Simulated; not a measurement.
**Exchange and kinetic functionals tested on atomic densities: Mn⁺, Cr⁺, Bh, Hs⁺, Rh⁴⁺, Ba²⁺**

The task here is to estimate one member of a computed series from the others.

Program: a radial shooting solver on a logarithmic mesh, Libxc functionals. Level of theory: non-relativistic Kohn-Sham, exchange-only PBE, spin-polarised, spherical densities, point nucleus; open shells are filled with parallel spins first. These are calculated values, not measurements, unless marked.

### Starting point

```
species : Mn⁺ ([Ar] 3d5 4s1), Cr⁺ ([Ar] 3d5), Bh ([Rn] 5f14 6d5 7s2), Hs⁺ ([Rn] 5f14 6d5 7s2), Rh⁴⁺ ([Kr] 4d5), Ba²⁺ ([Xe])
```

Set-up of the first run:

The run's settings:

```text
Z 25
configuration [Ar] 3d5 4s1
relativity non-relativistic
functional pbe,
spin polarised
nucleus point
```

Among the steps run: Mn⁺, [Ar] 3d5 4s1.

One table of the session follows, with a row left open; its other results are not shown here.

It belongs to the step «Mn⁺, [Ar] 3d5 4s1». From the orbitals of this run (lengths in bohr):

| level | <r> | outermost maximum (interpolated) | 90 % within | nodes |
| --- | --- | --- | --- | --- |
| 2p down | 0.2479 | 0.189 | 0.406 | 0 |
| 3s up | ? | ? | ? | ? |
| 3s down | 0.8627 | 0.744 | 1.29 | 2 |
| 3p up | 0.9073 | 0.754 | 1.40 | 1 |
| 3p down | 0.9123 | 0.756 | 1.41 | 1 |
| 3d up | 1.173 | 0.756 | 2.04 | 0 |
| 4s up | 2.802 | 2.38 | 4.18 | 3 |
| 3d down | 1.238 | 0.766 | 2.19 | 0 |

Q: Estimate the row for 3s up from the others.

The run gave: <r>: 0.8600; outermost maximum (interpolated): 0.743; 90 % within: 1.29; nodes: 2. In the column «<r>» it lies between 2p down (0.2479) and 3s down (0.8627).

Time and hardware: 6 timed runs behind this took 0.16 to 0.39 s of wall time each (median 0.21 s), on one thread (processor not recorded).
